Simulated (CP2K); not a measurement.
# BLYP-D3(BJ)/DZVP-MOLOPT-SR-GTH (core potential) run of C2HBF2 (SMILES C#CB(F)F)

Aim: the vertical singlet–triplet gap of C2HBF2 at BLYP-D3(BJ)/DZVP-MOLOPT-SR-GTH (core potential), from 2 runs. 

Program for the calculation: CP2K 2026.2.

2 further runs of the same task are left out: 1 that didn't finish, 1 set aside as unsound or not needed. Runs told in other sessions of the task aren't counted.

## (1) Starting point

The species is C2HBF2 (6 atoms), meant as a singlet with charge 0. As SMILES, `C#CB(F)F`. The coordinates come from a PBE0-D4/def2-TZVP relaxation.

Bond lengths: C1–C2 1.203 Å, C2–B3 1.521 Å, B3–F4 1.316 Å, B3–F5 1.316 Å, C1–H6 1.066 Å. Angles: C1–C2–B3 180.0°, C2–B3–F4 121.1°, C2–B3–F5 121.1°, F4–B3–F5 117.8°, C2–C1–H6 180.0°.

## (2) The energy at BLYP-D3(BJ)/DZVP-MOLOPT-SR-GTH (core potential)

calc.inp reads:

```
&GLOBAL
  PROJECT calc
  RUN_TYPE ENERGY
  PRINT_LEVEL MEDIUM
&END
&FORCE_EVAL
  METHOD QS
  &DFT
    BASIS_SET_FILE_NAME BASIS_MOLOPT
    POTENTIAL_FILE_NAME GTH_POTENTIALS
    CHARGE 0
    MULTIPLICITY 1
    &QS
      METHOD GPW
      EPS_DEFAULT 1.0E-10
    &END
    &MGRID
      CUTOFF 400
      REL_CUTOFF 50
      NGRIDS 4
    &END
    &POISSON
      PERIODIC NONE
      POISSON_SOLVER MULTIPOLE
    &END
    &SCF
      SCF_GUESS ATOMIC
      EPS_SCF 1.0E-06
      MAX_SCF 40
      &OT ON
        MINIMIZER DIIS
        PRECONDITIONER FULL_ALL
      &END
      &OUTER_SCF
        EPS_SCF 1.0E-06
        MAX_SCF 10
      &END
    &END
    &XC
      &XC_FUNCTIONAL BLYP
      &END
      &VDW_POTENTIAL
        POTENTIAL_TYPE PAIR_POTENTIAL
        &PAIR_POTENTIAL
          TYPE DFTD3(BJ)
          PARAMETER_FILE_NAME dftd3.dat
          REFERENCE_FUNCTIONAL BLYP
          R_CUTOFF 15
        &END
      &END
    &END
    &PRINT
      &MOMENTS
        PERIODIC F
        REFERENCE COM
        MAX_MOMENT 1
      &END
      &MO_CUBES
        NLUMO 3
        NHOMO -1
        WRITE_CUBE F
      &END
      &HIRSHFELD OFF
      &END
    &END
  &END
  &SUBSYS
    &CELL
      ABC [angstrom] 10.3 8.9 10.9
      PERIODIC NONE
    &END
    &COORD
      C      4.081950     5.112550     6.542750
      C      4.747050     4.767950     5.601050
      B      5.587650     4.332550     4.410950
      F      5.119250     3.482250     3.522750
      F      6.807350     4.793450     4.235250
      H      3.492650     5.417750     7.377250
    &END
    &KIND C
      BASIS_SET DZVP-MOLOPT-SR-GTH-q4
      POTENTIAL GTH-BLYP-q4
    &END
    &KIND B
      BASIS_SET DZVP-MOLOPT-SR-GTH-q3
      POTENTIAL GTH-BLYP-q3
    &END
    &KIND F
      BASIS_SET DZVP-MOLOPT-SR-GTH-q7
      POTENTIAL GTH-BLYP-q7
    &END
    &KIND H
      BASIS_SET DZVP-MOLOPT-SR-GTH-q1
      POTENTIAL GTH-BLYP-q1
    &END
  &END
&END
```

Launch:

```console
$ OMP_NUM_THREADS=1 cp2k.psmp calc.inp > calc.out
```

What it wrote:

```text
CP2K| version string:                                       CP2K version 2026.2
[...]
 GLOBAL| Method name                                                        CP2K
[...]
 GLOBAL| Run type                                                         ENERGY
[...]
 DFT| Spin restricted Kohn-Sham (RKS) calculation                            RKS
 DFT| Multiplicity                                                             1
[...]
 DFT| Charge                                                                   0
[...]
 FUNCTIONAL| BECKE88:
 FUNCTIONAL| LYP:
[...]
 QS| Method:                                                                 GPW
[...]
 QS| Density cutoff [a.u.]:                                                200.0
[...]
 QS| Relative density cutoff [a.u.]:                                        25.0
[...]
                             - Atoms:                                          6
[...]
                             - Spherical basis functions:                     70
[...]
 Number of electrons:                                                         26
[...]
     1 OT DIIS     0.15E+00    0.8     0.23187208       -60.8844643746 -6.09E+01
[...]
    30 OT DIIS     0.15E+00    0.9     0.00000095       -63.2682259063 -6.82E-11
  *** SCF run converged in    30 steps ***
[...]
  Overlap energy of the core charge distribution:               0.00001773475079
  Self energy of the core charge distribution:               -163.37946899675387
  Core Hamiltonian energy:                                     47.18059235471320
  Hartree energy:                                              67.05439173124569
  Exchange-correlation energy:                                -14.11711929523858
  Dispersion energy:                                           -0.00663943499842
  Total energy:                                               -63.26822590628120
[...]
                     Mulliken Population Analysis
 #  Atom  Element  Kind  Atomic population                           Net charge
       1     C        1          3.910575                              0.089425
       2     C        1          3.952222                              0.047778
       3     B        2          2.825538                              0.174462
       4     F        3          7.172564                             -0.172564
       5     F        3          7.172057                             -0.172057
       6     H        4          0.967044                              0.032956
 # Total charge                             26.000000                 -0.000000
[...]
  Dipole moment [Debye]
    X= -0.1076003E+01 Y=  0.5679628E+00 Z=  0.1519797E+01  Total=      1.9468300
[...]
 WARNING : did not converge in ot_eigensolver
 number of iterations          299  exceeded maximum
 current gradient / target gradient   4.3271407126652350E-005  /    1.0000000000000001E-005
[...]
 HOMO - LUMO gap [eV] :    5.135403
 ENERGY| Total FORCE_EVAL ( QS ) energy [hartree]            -63.268225906281195
[...]
```

It took 28 s on 1 thread of Intel Xeon 6975P-C (Granite Rapids), shared host; peak memory 0.83 GiB.

## (3) The triplet

molecule.xyz reads:

```xyz
6

C     -0.883700     0.450800     1.253400
C     -0.218600     0.106200     0.311700
B      0.622000    -0.329200    -0.878400
F      0.153600    -1.179500    -1.766600
F      1.841700     0.131700    -1.054100
H     -1.473000     0.756000     2.087900
```

run.inp reads:

```
&GLOBAL
 PROJECT_NAME run
 RUN_TYPE ENERGY
 PRINT_LEVEL MEDIUM
&END

&FORCE_EVAL
 METHOD QUICKSTEP
 &DFT
  BASIS_SET_FILE_NAME BASIS_MOLOPT
  POTENTIAL_FILE_NAME GTH_POTENTIALS
  MULTIPLICITY 3
  UKS T
  &QS
   METHOD GPW
   EPS_DEFAULT 1.0E-10
  &END
  # real-space grids
  &MGRID
   CUTOFF 400
   REL_CUTOFF 50
   NGRIDS 4
  &END
  &POISSON
   PERIODIC NONE
   POISSON_SOLVER MULTIPOLE
  &END
  # SCF settings
  &SCF
   SCF_GUESS ATOMIC
   EPS_SCF 1.0E-06
   MAX_SCF 50
   &OT
    MINIMIZER DIIS
    PRECONDITIONER FULL_ALL
   &END
   &OUTER_SCF
    EPS_SCF 1.0E-06
    MAX_SCF 10
   &END
  &END
  &XC
   &XC_FUNCTIONAL BLYP
   &END
   &VDW_POTENTIAL
    POTENTIAL_TYPE PAIR_POTENTIAL
    &PAIR_POTENTIAL
     TYPE DFTD3(BJ)
     PARAMETER_FILE_NAME dftd3.dat
     REFERENCE_FUNCTIONAL BLYP
     R_CUTOFF 15
    &END
   &END
  &END
  # extra output
  &PRINT
   &MOMENTS
    PERIODIC F
    REFERENCE COM
    MAX_MOMENT 1
   &END
   &MO_CUBES
    NLUMO 3
    NHOMO -1
    WRITE_CUBE F
   &END
   &HIRSHFELD OFF
   &END
  &END
 &END
 &SUBSYS
  &CELL
   ABC 10.3 8.9 10.9
   PERIODIC NONE
  &END
  &TOPOLOGY
   COORD_FILE_NAME molecule.xyz
   COORD_FILE_FORMAT XYZ
   &CENTER_COORDINATES
   &END
  &END
  &KIND C
   BASIS_SET DZVP-MOLOPT-SR-GTH-q4
   POTENTIAL GTH-BLYP-q4
  &END
  &KIND B
   BASIS_SET DZVP-MOLOPT-SR-GTH-q3
   POTENTIAL GTH-BLYP-q3
  &END
  &KIND F
   BASIS_SET DZVP-MOLOPT-SR-GTH-q7
   POTENTIAL GTH-BLYP-q7
  &END
  &KIND H
   BASIS_SET DZVP-MOLOPT-SR-GTH-q1
   POTENTIAL GTH-BLYP-q1
  &END
 &END
&END
```

Launch:

```console
$ OMP_NUM_THREADS=1 cp2k.psmp -i run.inp -o run.out
```

What it wrote, shortened:

```text
CP2K| version string:                                       CP2K version 2026.2
[...]
 GLOBAL| Method name                                                        CP2K
[...]
 GLOBAL| Run type                                                         ENERGY
[...]
 DFT| Spin unrestricted (spin-polarized) Kohn-Sham calculation               UKS
 DFT| Multiplicity                                                             3
[...]
 DFT| Charge                                                                   0
[...]
 FUNCTIONAL| BECKE88:
 FUNCTIONAL| LYP:
[...]
 QS| Method:                                                                 GPW
[...]
 QS| Density cutoff [a.u.]:                                                200.0
[...]
 QS| Relative density cutoff [a.u.]:                                        25.0
[...]
                             - Atoms:                                          6
[...]
                             - Spherical basis functions:                     70
[...]
 Number of electrons:                                                         14
[...]
     1 OT DIIS     0.15E+00    1.5     0.08427206       -61.1179531964 -6.11E+01
[...]
    48 OT DIIS     0.15E+00    1.6     0.00000086       -63.0968343539 -1.19E-09
  *** SCF run converged in    48 steps ***
[...]
  Overlap energy of the core charge distribution:               0.00001773475079
  Self energy of the core charge distribution:               -163.37946899675387
  Core Hamiltonian energy:                                     47.47955386798373
  Hartree energy:                                              66.97230494838794
  Exchange-correlation energy:                                -14.16260247326671
  Dispersion energy:                                           -0.00663943499842
  Total energy:                                               -63.09683435389654
[...]
                     Mulliken Population Analysis
 #  Atom  Element  Kind  Atomic population (alpha,beta) Net charge  Spin moment
       1     C        1         2.395512     1.472749     0.131739     0.922763
       2     C        1         2.308681     1.563652     0.127667     0.745029
       3     B        2         1.592031     1.329090     0.078878     0.262941
[...]
  Dipole moment [Debye]
    X= -0.1906635E+01 Y=  0.1001897E+01 Z=  0.2691661E+01  Total=      3.4473313
[...]
 HOMO - LUMO gap [eV] :    0.962002
 ENERGY| Total FORCE_EVAL ( QS ) energy [hartree]            -63.096834353896540
[...]
```

It took 82 s on 1 thread of Intel Xeon 6975P-C (Granite Rapids), shared host; peak memory 1 GiB.

## (4) Results

Level: BLYP-D3(BJ)/DZVP-MOLOPT-SR-GTH (core potential).

```
                                        quantity          value
                           singlet: total energy   -63.26823 Eh
                          singlet: dipole moment         1.95 D
                            singlet: HOMO energy       -7.28 eV
                            singlet: LUMO energy       -2.14 eV
                          singlet: HOMO–LUMO gap        5.14 eV
                      singlet: dispersion energy  -17.43 kJ/mol
                           triplet: total energy   -63.09683 Eh
                          triplet: dipole moment         3.45 D
     triplet: HOMO energy (highest over α and β)       -3.26 eV
                      triplet: dispersion energy  -17.43 kJ/mol
                                   triplet: ⟨S²⟩          2.004
vertical energy of the triplet above the singlet       4.664 eV
```

At this shape the triplet lies 4.66 eV (450 kJ/mol) above the singlet.
